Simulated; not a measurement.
# RaSe (CsCl type): from the first guess to the electronic structure, part 2 of 2

Task: find the zero-pressure cell of RaSe (CsCl type) and describe its electrons. The cell was built by placing the elements on the sites of a structure type; the runs don't test whether it is the stable form.

DFT PBEsol, scalar-relativistic, plane waves, PAW. Earlier steps stand in the parts before.

### Step 10. Stepping to 32.212 Å³/atom

input.yaml reads:

```yaml
crystal:
  lattice:
    - [4.008810007, 0.0, 0.0]
    - [0.0, 4.008810007, 0.0]
    - [0.0, 0.0, 4.008810007]
  atoms:
    - { symbol: Ra, position: [0.0, 0.0, 0.0] }
    - { symbol: Se, position: [0.5, 0.5, 0.5] }
basis:
  ecutwfc: 600
  ecutrho_ratio: 5
kpoints:
  mp_grid: { grid: [6, 6, 6] }
hamiltonian:
  xc: pbesol
scf:
  occupations: { method: gaussian, width: 0.05 }
output:
  forces: true
  stress: true
  eigenvalues: true
```

Started as:

```bash
dft run input.yaml --threads 4 --pin off --max-ram 4096MiB --backend cpu --events-out ev --progress --plain --runs-dir out
```

The log of the run (excerpt; [...] marks lines left out):

```text
Warning: RAYON_NUM_THREADS=4 ignored (pool sized by the plan → 4); use --threads N
[...]
Pseudopotentials: kind: paw
Pseudopotential: Ra, paw, valence charge 20, recommended cutoff 540 eV (normal), Ra.paw
Pseudopotential: Se, paw, valence charge 16, recommended cutoff 420 eV (normal), Se.paw
Functional definition: PBEsol
[...]
Crystal: 2 atoms, lattice volume = 64.424 Å³
Basis set: ecut = 600 eV, 2109 PW (Γ), exchange–correlation on 72×72×72 points (8 copies of the dense FFT grid, shifted against one another)
Bands: 22, of which v1, the nominal top of the filled ones, is band 18 counted from 1 (17 counted from 0)
Symmetry: 48 space group operations
Space group: Pm-3m (ITA 221), of the structure as read, at distance tolerance 4.0e-5 Å
k-points: 20 of 216
[...]
SCF iter   1: F=—  HF=-20615.920323 eV  |F-HF|=—  |Δ(HF+E_count)|=         —  Δρ=7.40e-2  dr2=7.77e0  ethr=3.10e-3  ⟨swp⟩=8.6  Hψ=2548  notcnv=0
[...]
SCF iter   8: F=-20613.192672 eV  HF=-20613.192672 eV  |F-HF|=6.54e-9  |Δ(HF+E_count)|=   9.94e-8  Δρ=3.82e-6  dr2=8.10e-9  ethr=2.78e-10  ⟨swp⟩=7.3  Hψ=2451  notcnv=0
[...]
SCF converged after 8 iterations
Free energy (F): -20613.192672 eV
[...]
E sigma→0 (E₀):  -20613.192672 eV
Fermi energy:    11.223774 eV
[...]
--- Forces (eV/Å), atoms counted from 1 ---
  atom   1  Ra    -0.00000000     0.00000000    -0.00000000
  atom   2  Se     0.00000000    -0.00000000     0.00000000
[...]
--- Stress (GPa, compression-positive) ---
        0.121921       0.000000       0.000000
        0.000000       0.121921       0.000000
        0.000000       0.000000       0.121921
  P = ⅓ Tr σ = 0.1219 GPa (1.219 kbar)
--- Band table (eV; the first three rows and the last of 20) ---
  k-point 0: bands = ["-52.4122", "-52.4122", "-52.4020", "-52.4020", "-52.4020", "-35.3380", "-35.3380", "-35.3380", "-35.3357", "-35.3357", "-18.5543", "-0.9839", "0.0493", "0.0493", "0.0493", "10.4678", "10.4678", "10.4678", "11.9790", "11.9790", "12.9415", "17.5871"]
[...]
```

It took 1.3 s on 4 threads of Arm Neoverse V1, shared host; peak memory 0.49 GiB.

In short: volume 32.212 Å³/atom, pressure 0.12 GPa, gap on the mesh 1.51 eV.

### Step 11. Stepping to 32.306 Å³/atom

input.yaml, as its differences from that of step 10:

```diff
@@ -2,5 +2,5 @@
   lattice:
-    - [4.008810007, 0.0, 0.0]
-    - [0.0, 4.008810007, 0.0]
-    - [0.0, 0.0, 4.008810007]
+    - [4.012697135, 0.0, 0.0]
+    - [0.0, 4.012697135, 0.0]
+    - [0.0, 0.0, 4.012697135]
   atoms:
```

Started as:

```bash
dft run input.yaml --threads 4 --pin off --max-ram 4096MiB --backend cpu --events-out ev --progress --plain --runs-dir out
```

The log of the run (excerpt; [...] marks lines left out):

```text
Warning: RAYON_NUM_THREADS=4 ignored (pool sized by the plan → 4); use --threads N
[...]
[... 4 set-up lines as earlier in the session ...]
[...]
Crystal: 2 atoms, lattice volume = 64.611 Å³
Basis set: ecut = 600 eV, 2109 PW (Γ), exchange–correlation on 72×72×72 points (8 copies of the dense FFT grid, shifted against one another)
Bands: 22, of which v1, the nominal top of the filled ones, is band 18 counted from 1 (17 counted from 0)
[... 2 set-up lines as earlier in the session ...]
k-points: 20 of 216
[...]
SCF iter   1: F=—  HF=-20615.924408 eV  |F-HF|=—  |Δ(HF+E_count)|=         —  Δρ=7.39e-2  dr2=7.80e0  ethr=3.10e-3  ⟨swp⟩=8.6  Hψ=2548  notcnv=0
[...]
SCF iter   8: F=-20613.192743 eV  HF=-20613.192743 eV  |F-HF|=6.78e-9  |Δ(HF+E_count)|=   9.85e-8  Δρ=3.91e-6  dr2=8.55e-9  ethr=2.78e-10  ⟨swp⟩=7.2  Hψ=2432  notcnv=0
[...]
SCF converged after 8 iterations
Free energy (F): -20613.192743 eV
[...]
E sigma→0 (E₀):  -20613.192743 eV
Fermi energy:    11.184769 eV
[...]
--- Forces (eV/Å), atoms counted from 1 ---
  atom   1  Ra     0.00000000     0.00000000     0.00000000
  atom   2  Se     0.00000000    -0.00000000    -0.00000000
[...]
--- Stress (GPa, compression-positive) ---
        0.000004      -0.000000       0.000000
        0.000000       0.000004       0.000000
        0.000000       0.000000       0.000004
  P = ⅓ Tr σ = 0.0000 GPa (0.000 kbar)
--- Band table (eV; the first three rows and the last of 20) ---
  k-point 0: bands = ["-52.4608", "-52.4608", "-52.4507", "-52.4507", "-52.4507", "-35.3782", "-35.3782", "-35.3782", "-35.3760", "-35.3760", "-18.6006", "-1.0173", "0.0019", "0.0019", "0.0019", "10.4254", "10.4254", "10.4254", "11.9435", "11.9435", "12.8826", "17.5345"]
[...]
```

Wall time 1.3 s (4 threads of Arm Neoverse V1, shared host); peak memory 0.49 GiB.

Result: volume 32.306 Å³/atom, pressure 0.00 GPa, mesh gap 1.52 eV.

### Step 12. The volume search in one table

| step | level | mesh | relaxed | volume (Å³/atom) | pressure (GPa) |
| --- | --- | --- | --- | --- | --- |
| 2 | PBEsol | 4×4×4 | nothing | 42.818 | -6.25 |
| 3 | PBEsol | 4×4×4 | nothing | 41.035 | -5.82 |
| 4 | PBEsol | 4×4×4 | nothing | 38.984 | -5.12 |
| 5 | PBEsol | 4×4×4 | nothing | 37.034 | -4.16 |
| 6 | PBEsol | 4×4×4 | nothing | 35.183 | -2.89 |
| 7 | PBEsol | 4×4×4 | nothing | 33.423 | -1.26 |
| 8 | PBEsol | 4×4×4 | nothing | 32.341 | 0.01 |
| 9 | PBEsol | 6×6×6 | nothing | 32.341 | -0.05 |
| 10 | PBEsol | 6×6×6 | nothing | 32.212 | 0.12 |
| 11 | PBEsol | 6×6×6 | nothing | 32.306 | 0.00 |

The cell before and after:

| cell as typed | before | after | change |
| --- | --- | --- | --- |
| a (Å) | 4.408 | 4.013 | -9.0 % |
| b (Å) | 4.408 | 4.013 | -9.0 % |
| c (Å) | 4.408 | 4.013 | -9.0 % |
| volume (Å³/atom) | 42.818 | 32.306 | -24.6 % |
| shortest distance (Å) | 3.817 | 3.475 | -9.0 % |
| space group | Pm-3m | Pm-3m | same |

### Step 13. Bands and density of states at the final cell

input.yaml, as its differences from that of step 11:

```diff
@@ -13,2 +13,7 @@
   mp_grid: { grid: [6, 6, 6] }
+  band_path:
+    path:
+      - [[0.0, 0.0, 0.0], [0.0, 0.5, 0.0], [0.5, 0.5, 0.0], [0.0, 0.0, 0.0], [0.5, 0.5, 0.5], [0.0, 0.5, 0.0]]
+      - [[0.5, 0.5, 0.5], [0.5, 0.5, 0.0]]
+    npoints: 14
 hamiltonian:
@@ -17,2 +22,3 @@
   occupations: { method: gaussian, width: 0.05 }
+  n_extra_bands: 11
 output:
@@ -21 +27,8 @@
   eigenvalues: true
+  populations: true
+  dos: { projected: true, de: 0.02, nscf_kmesh: { grid: [9, 9, 9] } }
+  bader: false
+  write_density: true
+  write_potential: true
+  elf: true
+  volumetric_format: npy
```

Started as:

```bash
dft run input.yaml --threads 4 --pin off --max-ram 4096MiB --backend cpu --events-out ev --progress --plain --runs-dir out
```

The log of the run:

```text
Warning: RAYON_NUM_THREADS=4 ignored (pool sized by the plan → 4); use --threads N
scf.n_extra_bands = 11 over 18 filled bands (N_el = 36.0): the run solves 29 bands
Engine: dft, aarch64-unknown-linux-gnu
[... 4 set-up lines as earlier in the session ...]
  exchange = pbesol_x
  correlation = pbesol_c
Crystal: 2 atoms, lattice volume = 64.611 Å³
Basis set: ecut = 600 eV, 2109 PW (Γ), exchange–correlation on 72×72×72 points (8 copies of the dense FFT grid, shifted against one another)
Bands: 29, of which v1, the nominal top of the filled ones, is band 18 counted from 1 (17 counted from 0)
[... 2 set-up lines as earlier in the session ...]
k-points: 20 of 216
Non-local potential: Ra, projectors of the file, l = 0: 3, l = 1: 3, l = 2: 3, l = 3: 3
Non-local potential: Se, projectors of the file, l = 0: 2, l = 1: 2, l = 2: 3, l = 3: 1
PAW form: soft (Blöchl's): semilocal exchange-correlation on the pseudo side does not see the compensation charge
PAW frozen core: Ra, regenerated for the run's functional, and the local potential with it (the file was generated under x = pbe(κ = 0.804, μ = 0.2195149727645171), c = pbe(β = 0.06672455060314922))
PAW frozen core: Se, regenerated for the run's functional, and the local potential with it (the file was generated under x = pbe(κ = 0.804, μ = 0.2195149727645171), c = pbe(β = 0.06672455060314922))
PAW one-centre angular grid: Ra, 590 points (default); XC on 64 Gauss nodes
PAW one-centre angular grid: Se, 590 points (default); XC on 64 Gauss nodes
Initial density: superposition of atomic densities (chi_scale 0.1, normalization cell, long waves kept (reshape's long-wave potential 0.00 eV rms))
Initial wavefunctions: pseudopotential atomic-orbital guess
Functional: x = pbesol(κ = 0.804, μ = 0.12345679012345678), c = pbesol(β = 0.046)
SCF iter   1: F=—  HF=-20615.924682 eV  |F-HF|=—  |Δ(HF+E_count)|=         —  Δρ=7.39e-2  dr2=7.79e0  ethr=3.10e-3  ⟨swp⟩=7.6  Hψ=3275  notcnv=0  defer=12
preconditioner: auto → Resta (q_TF=auto, 2.475 Å⁻¹)  ε∞=2.8  [insulator: Δε(μ)=0.087 eV  Ē_g=13.061 eV  σ=0.050 eV  W_gap=0.78  n_scr=18 (ndim 8)  ℏωp=17.3 eV  f_vac=0.000  D(μ)=1.18/eV (n_scr^D=6)  ε∞_Penn≈2.8]
SCF iter   2: F=—  HF=-20613.472918 eV  |F-HF|=—  |Δ(HF+E_count)|=    2.45e0  Δρ=2.58e-2  dr2=4.42e-1  ethr=3.10e-3  ⟨swp⟩=3.4  Hψ=1247  notcnv=0  defer=105
SCF iter   3: F=—  HF=-20613.223911 eV  |F-HF|=—  |Δ(HF+E_count)|=   2.49e-1  Δρ=1.29e-2  dr2=7.63e-2  ethr=1.23e-3  ⟨swp⟩=3.0  Hψ=982  notcnv=0  defer=104
SCF iter   4: F=—  HF=-20613.192653 eV  |F-HF|=—  |Δ(HF+E_count)|=   3.13e-2  Δρ=3.38e-3  dr2=5.49e-3  ethr=2.12e-4  ⟨swp⟩=3.5  Hψ=875  notcnv=0  defer=104
SCF iter   5: F=—  HF=-20613.192616 eV  |F-HF|=—  |Δ(HF+E_count)|=   3.68e-5  Δρ=5.81e-4  dr2=2.28e-4  ethr=1.53e-5  ⟨swp⟩=3.0  Hψ=838  notcnv=0  defer=104
SCF iter   6: F=—  HF=-20613.192743 eV  |F-HF|=—  |Δ(HF+E_count)|=   1.27e-4  Δρ=9.57e-5  dr2=5.15e-6  ethr=6.32e-7  ⟨swp⟩=2.0  Hψ=622  notcnv=0  defer=104
SCF iter   7: F=—  HF=-20613.192743 eV  |F-HF|=—  |Δ(HF+E_count)|=   6.79e-8  Δρ=1.79e-5  dr2=1.42e-7  ethr=1.43e-8  ⟨swp⟩=2.0  Hψ=827  notcnv=0  defer=104
SCF iter   8: F=-20613.192743 eV  HF=-20613.192743 eV  |F-HF|=3.00e-9  |Δ(HF+E_count)|=   3.82e-8  Δρ=3.10e-6  dr2=5.05e-9  ethr=2.78e-10  ⟨swp⟩=16.9  Hψ=4954  notcnv=0
SCF 1 converged in 8 iterations: F = -20613.192743 eV  dr2 = 5.05e-9
NSCF: frozen V_eff on 86 k-points
NSCF: frozen V_eff on 35 k-points
SCF converged after 8 iterations
Free energy (F): -20613.192743 eV
Harris-Foulkes:  -20613.192743 eV  (|F-HF|=3.00e-9)
Internal energy: -20613.192743 eV  (E = F + TS)
E sigma→0 (E₀):  -20613.192743 eV
Fermi energy:    11.184794 eV
--- Per-component energies (eV) ---
  E_band       = -863.861936
  E_kinetic    = 446.083596
  E_local      = -5032.170524  (includes V_loc(G=0)·N_el)
  E_nonlocal   = -104.788489
  E_hartree    = 2163.733673
  E_xc         = -699.148016
  E_vxc        = -296.297209  (∫ρ·V_xc dr)
  E_paw        = -13127.647939  (= ΣΔE_a)
  E_vpaw       = -204.157770  (= ΣTr[D̂ρ^β])
  E_aug_tail   = 0.000187  (compensation charges beyond the density's cutoff)
  E_ewald      = -4260.481896
  E_core_change = 1.226665  (= ΣΔE_core)
  E_smearing   = -0.000000  (= −TS)
  E_closure    = 0.000000  (closes the sum)
  Σ components = -20613.192743   (vs F -20613.192743, Δ=0.00e0)
--- Forces (eV/Å), atoms counted from 1 ---
  atom   1  Ra     0.00000000     0.00000000    -0.00000000
  atom   2  Se     0.00000000    -0.00000000     0.00000000
  max |Σ_I F_I| component: 3.12e-31 eV/Å
--- Stress (GPa, compression-positive) ---
       -0.000005       0.000000       0.000000
        0.000000      -0.000005       0.000000
        0.000000       0.000000      -0.000005
  P = ⅓ Tr σ = -0.0000 GPa (-0.000 kbar)
--- Band table (eV; the first three rows and the last of 20) ---
  k-point 0: bands = ["-52.4609", "-52.4609", "-52.4507", "-52.4507", "-52.4507", "-35.3783", "-35.3783", "-35.3783", "-35.3760", "-35.3760", "-18.6006", "-1.0172", "0.0019", "0.0019", "0.0019", "10.4254", "10.4254", "10.4254", "11.9435", "11.9435", "12.8826", "17.5345", "17.5345", "17.5345", "18.8219", "18.8219", "18.8219", "20.6040", "20.8110"]
  k-point 1: bands = ["-52.4609", "-52.4607", "-52.4508", "-52.4508", "-52.4507", "-35.3783", "-35.3783", "-35.3783", "-35.3760", "-35.3760", "-18.5871", "-1.3763", "0.0394", "0.0394", "0.2631", "9.2157", "10.2717", "10.2717", "12.1327", "12.8856", "14.1642", "17.2088", "17.2088", "17.6788", "17.6915", "19.5674", "19.5674", "20.3489", "20.4119"]
  k-point 2: bands = ["-52.4609", "-52.4604", "-52.4508", "-52.4508", "-52.4507", "-35.3783", "-35.3783", "-35.3783", "-35.3760", "-35.3758", "-18.5600", "-1.8997", "0.1165", "0.1165", "0.6427", "7.8469", "9.9602", "9.9602", "12.6362", "15.0340", "16.0009", "16.1450", "17.2976", "17.2976", "18.0766", "19.2062", "19.2062", "19.5214", "19.7382"]
  k-point 19: bands = ["-52.4600", "-52.4600", "-52.4510", "-52.4510", "-52.4510", "-35.3784", "-35.3784", "-35.3784", "-35.3756", "-35.3756", "-18.4458", "-0.6887", "-0.6887", "-0.6887", "-0.2933", "7.7294", "7.7294", "7.7294", "17.7144", "17.7144", "17.7144", "18.5045", "18.5045", "18.5045", "20.0404", "20.5008", "20.5008", "20.5008", "20.7095"]
--- Löwdin populations: 2 sites ---
  site symbol       q [e]
     0     Ra     18.4066
     1     Se     17.2809
  spilling = 0.008680 (of n_electrons = 36.000000)
```

Run time: 4.4 s. Hardware: 4 threads of Arm Neoverse V1, shared host; peak memory 0.52 GiB.

Read off: volume 32.306 Å³/atom, pressure 0.00 GPa, mesh gap 1.52 eV.

Levels next to the Fermi level at the named points, in eV from the valence-band top:

| point | filled | empty |
| --- | --- | --- |
| Γ | 0.00 0.00 0.00 | 1.52 1.52 2.46 |
| X | -3.12 -0.62 -0.62 | 2.60 4.95 6.26 |
| M | -1.19 -1.19 -0.01 | 1.83 3.29 4.56 |
| R | -2.70 -2.70 -2.70 | 7.29 7.29 7.29 |

Highest filled and lowest empty level along the path:

| distance (1/Å) | highest filled (eV) | lowest empty (eV) |
| --- | --- | --- |
| 0.00 | 0.00 | 1.52 |
| 0.17 | -0.07 | 1.60 |
| 0.34 | -0.24 | 1.83 |
| 0.50 | -0.44 | 2.17 |
| 0.67 | -0.59 | 2.51 |
| 0.84 | -0.62 | 2.62 |
| 1.01 | -0.53 | 2.86 |
| 1.17 | -0.35 | 2.88 |
| 1.34 | -0.15 | 2.33 |
| 1.51 | -0.02 | 1.87 |
| 1.72 | -0.08 | 2.09 |
| 1.96 | -0.28 | 2.79 |
| 2.20 | -0.29 | 2.64 |
| 2.44 | -0.12 | 1.85 |
| 2.67 | 0.00 | 1.52 |
| 2.96 | -0.37 | 2.28 |
| 3.25 | -1.09 | 3.76 |
| 3.54 | -1.30 | 4.07 |
| 3.84 | -2.34 | 5.93 |
| 4.11 | -2.64 | 6.97 |
| 4.35 | -1.86 | 4.93 |
| 4.58 | -0.71 | 3.75 |
| 4.82 | -0.34 | 3.23 |
| 5.06 | -0.60 | 2.65 |
| 5.19 | -2.67 | 7.12 |
| 5.36 | -2.35 | 5.56 |
| 5.53 | -1.68 | 3.84 |
| 5.70 | -0.80 | 2.53 |
| 5.86 | -0.07 | 1.88 |

Counts of states by energy window, in eV from the valence-band top:

| from | to | total | Se 4p | Ra 7s |
| --- | --- | --- | --- | --- |
| -7 | -6 | 0.00 | 0.00 | 0.00 |
| -6 | -5 | 0.00 | 0.00 | 0.00 |
| -5 | -4 | 0.00 | 0.00 | 0.00 |
| -4 | -3 | 0.00 | 0.00 | 0.00 |
| -3 | -2 | 1.16 | 0.92 | 0.14 |
| -2 | -1 | 2.41 | 2.07 | 0.11 |
| -1 | 0 | 2.43 | 2.24 | 0.02 |
| 0 | 1 | 0.00 | 0.00 | 0.00 |
| 1 | 2 | 0.06 | 0.00 | 0.00 |
| 2 | 3 | 1.08 | 0.04 | 0.15 |
| 3 | 4 | 1.22 | 0.04 | 0.22 |
| 4 | 5 | 2.65 | 0.10 | 0.35 |

The projection uses the shells of the potentials' files: it has no valence p orbitals on Ra, nor d on Ra, so such weight is missing from the shares.

Density in a lattice plane of the grid's cell (edges 4.01 and 4.01 Å, at 0.000 of the third edge), which holds Ra.

Values in e/Å³, 12 rows by 12 columns:
```
 8.92  8.32  2.45  0.76  0.20  0.07  0.04  0.07  0.20  0.76  2.45  8.32
 4.12  2.45  1.16  0.44  0.14  0.06  0.04  0.06  0.14  0.44  1.16  2.45
 1.17  0.76  0.44  0.19  0.08  0.05  0.05  0.05  0.08  0.19  0.44  0.76
 0.39  0.20  0.14  0.08  0.06  0.05  0.05  0.05  0.06  0.08  0.14  0.20
 0.09  0.07  0.06  0.05  0.05  0.06  0.06  0.06  0.05  0.05  0.06  0.07
 0.02  0.04  0.04  0.05  0.05  0.06  0.07  0.06  0.05  0.05  0.04  0.04
 0.09  0.07  0.06  0.05  0.05  0.06  0.06  0.06  0.05  0.05  0.06  0.07
 0.39  0.20  0.14  0.08  0.06  0.05  0.05  0.05  0.06  0.08  0.14  0.20
 1.17  0.76  0.44  0.19  0.08  0.05  0.05  0.05  0.08  0.19  0.44  0.76
 4.12  2.45  1.16  0.44  0.14  0.06  0.04  0.06  0.14  0.44  1.16  2.45
 8.92  8.32  2.45  0.76  0.20  0.07  0.04  0.07  0.20  0.76  2.45  8.32
42.16  8.92  4.12  1.17  0.39  0.09  0.02  0.09  0.39  1.17  4.12  8.92
```
Columns run along the first of these edges and rows up along the second, over one cell in 12 and 12 even steps from the bottom left corner. Atoms in the plane (fractional): Ra at (0.00, 0.00).

ELF in the same plane.

Ten even steps from ' ' (0.00) to '@' (0.73):
```
    ..==##@@@@@@##--..      ..--##@@@@@@##==..  
....--**%%@@@@%%**::..      ..::**%%@@@@%%**--..
++**##%%@@@@@@##==..          ..==##@@@@@@%%##**
@@@@@@@@@@%%##==::..          ..::==##%%@@@@@@@@
@@@@@@@@%%##==::..              ..::==##%%@@@@@@
@@@@%%##++==::..                  ..::==++##%%@@
**++++--::....      ..........      ....::--++++
::::....          ..............          ....::
                ..................              
                ..................              
                ..................              
::::....          ..............          ....::
**++++--::....      ..........      ....::--++++
@@@@%%##++==::..                  ..::==++##%%@@
@@@@@@@@%%##==::..              ..::==##%%@@@@@@
@@@@@@@@@@%%##==::..          ..::==##%%@@@@@@@@
++**##%%@@@@@@##==..          ..==##@@@@@@%%##**
....--**%%@@@@%%**::..      ..::**%%@@@@%%**--..
    ..==##@@@@@@##--..      ..--##@@@@@@##==..  
      --##@@@@@@##--..      ..--##@@@@@@##--    
```
Columns run along the first of these edges and rows up along the second, over one cell in 24 and 20 even steps from the bottom left corner. Atoms in the plane (fractional): Ra at (0.00, 0.00).

Both are smooth fields of the valence electrons: close to the nuclei they are not physical.

The highest ELF values outside the cores: 0.80 in the shell around Se, 0.9 Å from Se.

ELF in the plane through atom 1 (Ra) and two of its nearest Se neighbours, 7.2 Å on a side, that atom in the middle and its first bond to the right.

Ten even steps from ' ' (0.00) to '@' (0.80):
```
%%==..==@@@@@@**==++@@@@@@++..--%%%%++..  --##%%++
%%++..==@@@@@@==..--%%@@@@**..--%%%%--    ..**%%**
%%==..==%%@@@@%%**##@@@@@@++..::##%%##--::++%%%%==
++..  ::**%%@@@@@@@@@@@@##==....==%%@@%%%%%%%%**::
....  ..::==##%%@@%%##++--..    ..--++****++--....
====--::....::----::..........        ......::--==
@@@@%%##==::..  ..::++**####**--..    ::==##%%@@@@
@@@@@@@@%%++....--##%%%%%%%%@@%%==....++%%@@@@@@@@
****%%@@@@##::::**%%##--..--##%%**::::##@@@@%%**++
....**@@@@##::::##%%++      ++%%##::::##@@@@**....
++**%%@@@@##::::**%%##--..--##%%**::::##@@@@%%****
@@@@@@@@%%++....==%%@@%%%%%%%%##--....++%%@@@@@@@@
@@@@%%##==::    ..--**####**++::..  ..::==##%%@@@@
==--::......        ..........::----::....::--====
....--++****++--..    ..--++##%%@@%%##==::..  ....
::**%%%%%%%%@@%%==....==##@@@@@@@@@@@@%%**::  ..++
==%%%%++::--##%%##::..++@@@@@@##**%%@@@@%%==..==%%
**%%**..    --%%%%--..**@@@@%%--..==@@@@@@==..++%%
++%%##--  ..++%%%%--..++@@@@@@++==**@@@@@@==..==%%
```
Atoms in the plane (Å from the middle): Se (-1.2, 3.3), Ra (2.3, 3.3), Se (3.5, 0.0), Se (-3.5, 0.0), Ra (0.0, 0.0), Se (1.2, -3.3), Ra (-2.3, -3.3).

### Step 14. Outcome

The summary covers parts 1 to 2. Changes of volume or cell count from the first structure of part 1.

```
                     quantity                                                                      value
                  space group                                                            Pm-3m (No. 221)
            conventional cell  a = 4.013 Å, b = 4.013 Å, c = 4.013 Å, α = 90.00°, β = 90.00°, γ = 90.00°
                       volume                                                             32.306 Å³/atom
                     pressure                                                                   0.00 GPa
                          gap                                                1.52 eV on the path, direct
highest ELF outside the cores                                                  0.80, about 0.9 Å from Se
```

What this shows: From the first run shown, the volume went from 42.82 to 32.31 Å³/atom (-24.6 %) in 10 runs, where the pressure is zero within 0.01 GPa. It is the Kohn-Sham gap of a semilocal functional; such gaps usually fall short of measured ones. Spin–orbit coupling is left out, though the cell holds Ra; in elements this heavy it can shift levels and gaps by tenths of an eV.
